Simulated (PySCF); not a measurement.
# AsI (triplet): the SCF solver's settings

Do solver options change the result for AsI (triplet), or only the number of cycles?

Computed with PySCF 2.14.0. Level: method and basis as typed in the scripts.

5 further runs of the same task are left out: 1 for a known fault of the program, 4 that didn't finish.

## (1) The starting structure

AsI (triplet): 2 atoms, charge 0, spin multiplicity 3.

Bond lengths: As1–I2 2.485 Å.

## (2) The base run

The input, input.py:

```python
from pyscf import gto, scf, mp

mol = gto.M(
    atom='As 0 0 0; I 0 0 2.485',
    basis='sbkjc',
    ecp={'As': 'sbkjc', 'I': 'sbkjc'},
    charge=0,
    spin=2,
    verbose=4,
)
mf = scf.UHF(mol)
mf.kernel()
mp.MP2(mf).kernel()
mf.dip_moment()
print('orbital energies (hartree):', [e[max(0, n-3):n+3].round(4) for e, n in zip(mf.mo_energy, mol.nelec)])
```

Command:

```console
OMP_NUM_THREADS=1 python input.py
```

Its log is not repeated here.

In short: E(SCF) = -17.268910 Eh, 11 cycles, E(MP2) − E(SCF) = -0.03576 Eh, ⟨S²⟩ = 2.026, μ = 1.83 D (of the SCF density).

The bond length is a typed value, not an optimised one. The triplet is typed in the script; nothing here shows that it is the ground state.

## (3) Cycle limit 200

Edit 1 changes cycle limit: 50 → 200.

input.py: that of step 2 with these lines changed.

```diff
@@ -11,2 +11,3 @@
 mf = scf.UHF(mol)
+mf.max_cycle = 200
 mf.kernel()
```

Command:

```console
OMP_NUM_THREADS=1 python input.py
```

The log of the run:

```text
PySCF version 2.14.0

[INPUT] verbose = 4
[INPUT] num. atoms = 2
[INPUT] num. electrons = 12
[INPUT] charge = 0
[INPUT] spin (= nelec alpha-beta = 2S) = 2
[INPUT] symmetry False subgroup None
[INPUT] Mole.unit = angstrom
[INPUT] Symbol           X                Y                Z      unit          X                Y                Z       unit  Magmom
[INPUT]  1 As     0.000000000000   0.000000000000   0.000000000000 AA    0.000000000000   0.000000000000   0.000000000000 Bohr   0.0
[INPUT]  2 I      0.000000000000   0.000000000000   2.485000000000 AA    0.000000000000   0.000000000000   4.695969419544 Bohr   0.0

nuclear repulsion = 7.45320015380282
number of shells = 8
number of NR pGTOs = 40
number of NR cGTOs = 16
basis = sbkjc
ecp = {'As': 'sbkjc', 'I': 'sbkjc'}

******** <class 'pyscf.scf.uhf.UHF'> ********
method = UHF
initial guess = minao
damping factor = 0
level_shift factor = 0
DIIS = <class 'pyscf.scf.diis.CDIIS'>
diis_start_cycle = 1
diis_space = 8
diis_damp = 0
SCF conv_tol = 1e-09
SCF conv_tol_grad = None
SCF max_cycles = 200
direct_scf = True
direct_scf_tol = 1e-13
number electrons alpha = 7  beta = 5
Set gradient conv threshold to 3.16228e-05
init E= -16.6125800541607
[... the frontier-level lines of each cycle are left out ...]

cycle= 1 E= -17.2386957634263  delta_E= -0.626  |g|= 0.129  |ddm|= 1.84
cycle= 2 E= -17.2641458851751  delta_E= -0.0255  |g|= 0.0399  |ddm|= 0.406
cycle= 3 E= -17.267398003474  delta_E= -0.00325  |g|= 0.0192  |ddm|=  0.1
cycle= 4 E= -17.2684770181378  delta_E= -0.00108  |g|= 0.00766  |ddm|= 0.0769
cycle= 5 E= -17.2687286482551  delta_E= -0.000252  |g|= 0.00436  |ddm|= 0.0336
cycle= 6 E= -17.2688524185255  delta_E= -0.000124  |g|= 0.00238  |ddm|= 0.0306
cycle= 7 E= -17.2689032233529  delta_E= -5.08e-05  |g|= 0.000954  |ddm|= 0.0284
cycle= 8 E= -17.2689102852635  delta_E= -7.06e-06  |g|= 0.000155  |ddm|= 0.0129
cycle= 9 E= -17.2689103807889  delta_E= -9.55e-08  |g|= 2.92e-05  |ddm|= 0.00137
cycle= 10 E= -17.2689103826147  delta_E= -1.83e-09  |g|= 5.51e-06  |ddm|= 0.000116
cycle= 11 E= -17.2689103826902  delta_E= -7.55e-11  |g|= 1.48e-06  |ddm|= 2.16e-05
Extra cycle  E= -17.2689103826941  delta_E= -3.97e-12  |g|= 6.32e-07  |ddm|= 4.18e-06
converged SCF energy = -17.2689103826941  <S^2> = 2.0261507  2S+1 = 3.0173834

******** <class 'pyscf.mp.ump2.UMP2'> ********
nocc = (np.int64(7), np.int64(5)), nmo = (16, 16)
E(UMP2) = -17.304670764287  E_corr = -0.0357603815929088
E(SCS-UMP2) = -17.3055872979851  E_corr = -0.0366769152910022
E_corr(same-spin) = -0.0071948568697943
E_corr(oppo-spin) = -0.0285655247231145
Dipole moment(X, Y, Z, Debye): -0.00000, -0.00000, -1.83448
orbital energies (hartree): [array([-0.4289, -0.3449, -0.3449,  0.0257,  0.2687,  0.2687]), array([-0.4031, -0.3869, -0.3869,  0.0117,  0.0117,  0.0593])]
```

Wall time 0.94 s (1 thread of Intel Xeon Platinum 8375C at 2.90GHz, shared host).

Outcome: E(SCF) = -17.268910 Eh (no change), 11 cycles, E(MP2) − E(SCF) = -0.03576 Eh, ⟨S²⟩ = 2.026, μ = 1.83 D (of the SCF density).

## (4) Convergence threshold 1e-05 hartree

Edit 2 changes convergence threshold: default → 1e-05 hartree.

input.py: that of step 2 with these lines changed.

```diff
@@ -11,2 +11,3 @@
 mf = scf.UHF(mol)
+mf.conv_tol = 1e-05
 mf.kernel()
```

Command:

```console
OMP_NUM_THREADS=1 python input.py
```

The log of the run:

```text
[... 29 set-up lines left out, the same as in an earlier log ...]
SCF conv_tol = 1e-05
[... 1 set-up line left out, the same as in an earlier log ...]
SCF max_cycles = 50
[... 3 set-up lines left out, the same as in an earlier log ...]
Set gradient conv threshold to 0.00316228
init E= -16.6125800541607
[... the frontier-level lines of each cycle are left out ...]

cycle= 1 E= -17.2386957634263  delta_E= -0.626  |g|= 0.129  |ddm|= 1.84
cycle= 2 E= -17.2641458851751  delta_E= -0.0255  |g|= 0.0399  |ddm|= 0.406
cycle= 3 E= -17.267398003474  delta_E= -0.00325  |g|= 0.0192  |ddm|=  0.1
cycle= 4 E= -17.2684770181378  delta_E= -0.00108  |g|= 0.00766  |ddm|= 0.0769
cycle= 5 E= -17.2687286482551  delta_E= -0.000252  |g|= 0.00436  |ddm|= 0.0336
cycle= 6 E= -17.2688524185255  delta_E= -0.000124  |g|= 0.00238  |ddm|= 0.0306
cycle= 7 E= -17.2689032233529  delta_E= -5.08e-05  |g|= 0.000954  |ddm|= 0.0284
cycle= 8 E= -17.2689102852635  delta_E= -7.06e-06  |g|= 0.000155  |ddm|= 0.0129
Extra cycle  E= -17.2689103382224  delta_E= -5.3e-08  |g|= 8.32e-05  |ddm|= 0.000462
converged SCF energy = -17.2689103382224  <S^2> = 2.0259025  2S+1 = 3.0172189

******** <class 'pyscf.mp.ump2.UMP2'> ********
nocc = (np.int64(7), np.int64(5)), nmo = (16, 16)
E(UMP2) = -17.3046782271236  E_corr = -0.0357678889011717
E(SCS-UMP2) = -17.305595336118  E_corr = -0.0366849978955907
E_corr(same-spin) = -0.00719592552209466
E_corr(oppo-spin) = -0.0285719633790771
Dipole moment(X, Y, Z, Debye):  0.00000,  0.00000, -1.83401
orbital energies (hartree): [array([-0.4289, -0.3449, -0.3449,  0.0257,  0.2687,  0.2687]), array([-0.4031, -0.3869, -0.3869,  0.0117,  0.0117,  0.0593])]
```

It took 0.74 s on 1 thread of Intel Xeon Platinum 8375C at 2.90GHz, shared host.

Result: E(SCF) = -17.268910 Eh (no change), 8 cycles, E(MP2) − E(SCF) = -0.03577 Eh, ⟨S²⟩ = 2.026, μ = 1.83 D (of the SCF density).

## (5) DIIS space 20

Edit 3 changes DIIS space: default → 20.

input.py: that of step 2 with these lines changed.

```diff
@@ -11,2 +11,3 @@
 mf = scf.UHF(mol)
+mf.diis_space = 20
 mf.kernel()
```

Command:

```console
OMP_NUM_THREADS=1 python input.py
```

The log of the run:

```text
[... 27 set-up lines left out, the same as in an earlier log ...]
diis_space = 20
[... 8 set-up lines left out, the same as in an earlier log ...]
init E= -16.6125800541607
[... the frontier-level lines of each cycle are left out ...]

cycle= 1 E= -17.2386957634263  delta_E= -0.626  |g|= 0.129  |ddm|= 1.84
cycle= 2 E= -17.2641458851751  delta_E= -0.0255  |g|= 0.0399  |ddm|= 0.406
cycle= 3 E= -17.267398003474  delta_E= -0.00325  |g|= 0.0192  |ddm|=  0.1
cycle= 4 E= -17.2684770181378  delta_E= -0.00108  |g|= 0.00766  |ddm|= 0.0769
cycle= 5 E= -17.2687286482551  delta_E= -0.000252  |g|= 0.00436  |ddm|= 0.0336
cycle= 6 E= -17.2688524185255  delta_E= -0.000124  |g|= 0.00238  |ddm|= 0.0306
cycle= 7 E= -17.2689032233529  delta_E= -5.08e-05  |g|= 0.000954  |ddm|= 0.0284
cycle= 8 E= -17.2689102852635  delta_E= -7.06e-06  |g|= 0.000155  |ddm|= 0.0129
cycle= 9 E= -17.2689103807889  delta_E= -9.55e-08  |g|= 2.92e-05  |ddm|= 0.00137
cycle= 10 E= -17.2689103826162  delta_E= -1.83e-09  |g|= 5.51e-06  |ddm|= 0.000117
cycle= 11 E= -17.2689103826916  delta_E= -7.54e-11  |g|= 1.21e-06  |ddm|= 2.18e-05
Extra cycle  E= -17.2689103826944  delta_E= -2.84e-12  |g|= 5.56e-07  |ddm|= 3.36e-06
converged SCF energy = -17.2689103826944  <S^2> = 2.0261507  2S+1 = 3.0173834

******** <class 'pyscf.mp.ump2.UMP2'> ********
nocc = (np.int64(7), np.int64(5)), nmo = (16, 16)
E(UMP2) = -17.3046707811042  E_corr = -0.035760398409726
E(SCS-UMP2) = -17.3055873129982  E_corr = -0.0366769303037297
E_corr(same-spin) = -0.00719486283224018
E_corr(oppo-spin) = -0.0285655355774858
Dipole moment(X, Y, Z, Debye):  0.00000, -0.00000, -1.83448
orbital energies (hartree): [array([-0.4289, -0.3449, -0.3449,  0.0257,  0.2687,  0.2687]), array([-0.4031, -0.3869, -0.3869,  0.0117,  0.0117,  0.0593])]
```

It took 0.92 s on 1 thread of Intel Xeon Platinum 8375C at 2.90GHz, shared host.

Result: E(SCF) = -17.268910 Eh (no change), 11 cycles, E(MP2) − E(SCF) = -0.03576 Eh, ⟨S²⟩ = 2.026, μ = 1.83 D (of the SCF density).

## (6) Initial guess core

Edit 4 changes initial guess: minao → core.

input.py: that of step 2 with these lines changed.

```diff
@@ -11,2 +11,3 @@
 mf = scf.UHF(mol)
+mf.init_guess = 'core'
 mf.kernel()
```

Command:

```console
OMP_NUM_THREADS=1 python input.py
```

The log of the run:

```text
[... 22 set-up lines left out, the same as in an earlier log ...]
initial guess = core
[... 13 set-up lines left out, the same as in an earlier log ...]
init E= -16.6125800541607
[... the frontier-level lines of each cycle are left out ...]

cycle= 1 E= -17.2386957634263  delta_E= -0.626  |g|= 0.129  |ddm|= 1.84
cycle= 2 E= -17.2641458851751  delta_E= -0.0255  |g|= 0.0399  |ddm|= 0.406
cycle= 3 E= -17.267398003474  delta_E= -0.00325  |g|= 0.0192  |ddm|=  0.1
cycle= 4 E= -17.2684770181378  delta_E= -0.00108  |g|= 0.00766  |ddm|= 0.0769
cycle= 5 E= -17.2687286482551  delta_E= -0.000252  |g|= 0.00436  |ddm|= 0.0336
cycle= 6 E= -17.2688524185255  delta_E= -0.000124  |g|= 0.00238  |ddm|= 0.0306
cycle= 7 E= -17.2689032233529  delta_E= -5.08e-05  |g|= 0.000954  |ddm|= 0.0284
cycle= 8 E= -17.2689102852635  delta_E= -7.06e-06  |g|= 0.000155  |ddm|= 0.0129
cycle= 9 E= -17.2689103807889  delta_E= -9.55e-08  |g|= 2.92e-05  |ddm|= 0.00137
cycle= 10 E= -17.2689103826147  delta_E= -1.83e-09  |g|= 5.51e-06  |ddm|= 0.000116
cycle= 11 E= -17.2689103826902  delta_E= -7.55e-11  |g|= 1.48e-06  |ddm|= 2.16e-05
Extra cycle  E= -17.2689103826941  delta_E= -3.97e-12  |g|= 6.32e-07  |ddm|= 4.18e-06
converged SCF energy = -17.2689103826941  <S^2> = 2.0261507  2S+1 = 3.0173834

******** <class 'pyscf.mp.ump2.UMP2'> ********
nocc = (np.int64(7), np.int64(5)), nmo = (16, 16)
E(UMP2) = -17.304670764287  E_corr = -0.0357603815929088
E(SCS-UMP2) = -17.3055872979851  E_corr = -0.0366769152910022
E_corr(same-spin) = -0.0071948568697943
E_corr(oppo-spin) = -0.0285655247231145
Dipole moment(X, Y, Z, Debye): -0.00000, -0.00000, -1.83448
orbital energies (hartree): [array([-0.4289, -0.3449, -0.3449,  0.0257,  0.2687,  0.2687]), array([-0.4031, -0.3869, -0.3869,  0.0117,  0.0117,  0.0593])]
```

Run time: 0.67 s. Hardware: 1 thread of Intel Xeon Platinum 8375C at 2.90GHz, shared host.

This run: E(SCF) = -17.268910 Eh (no change), 11 cycles, E(MP2) − E(SCF) = -0.03576 Eh, ⟨S²⟩ = 2.026, μ = 1.83 D (of the SCF density).

## (7) Side by side

```tsv
run	E(SCF) (hartree)	from base (eV)	cycles	gap, α spin (eV)	SCF dipole (D)	after the SCF
base	-17.268910	0	11	10.08	1.83	MP2 correlation -0.973 eV
cycle limit 200	-17.268910	0.0000	11	10.08	1.83	MP2 correlation -0.973 eV
convergence threshold 1e-05 hartree	-17.268910	0.0000	8	10.08	1.83	MP2 correlation -0.973 eV
DIIS space 20	-17.268910	0.0000	11	10.08	1.83	MP2 correlation -0.973 eV
initial guess core	-17.268910	0.0000	11	10.08	1.83	MP2 correlation -0.973 eV
```

Wall time on 1 thread of Intel Xeon Platinum 8375C at 2.90GHz, shared host, start-up included: base 1.1 s; cycle limit 200 0.94 s; convergence threshold 1e-05 hartree 0.74 s; DIIS space 20 0.92 s; initial guess core 0.67 s.

Distance from each run's final energy (log10 hartree) by cycle:

```tsv
run	cycle 1	cycle 2	cycle 3	cycle 5	cycle 8	cycle 12
base	-1.5	-2.3	-2.8	-3.7	-7.0	done
cycle limit 200	-1.5	-2.3	-2.8	-3.7	-7.0	done
convergence threshold 1e-05 hartree	-1.5	-2.3	-2.8	-3.7	-7.3	done
DIIS space 20	-1.5	-2.3	-2.8	-3.7	-7.0	done
initial guess core	-1.5	-2.3	-2.8	-3.7	-7.0	done
```

No change of the SCF energy comes from cycle limit 200 or convergence threshold 1e-05 hartree or DIIS space 20 or initial guess core. PySCF falls back to minao for a guess that it doesn't know or can't read, so that run repeats the base. With cycle limit 200, DIIS space 20, initial guess core the path hardly changes: 11 cycles against 11.
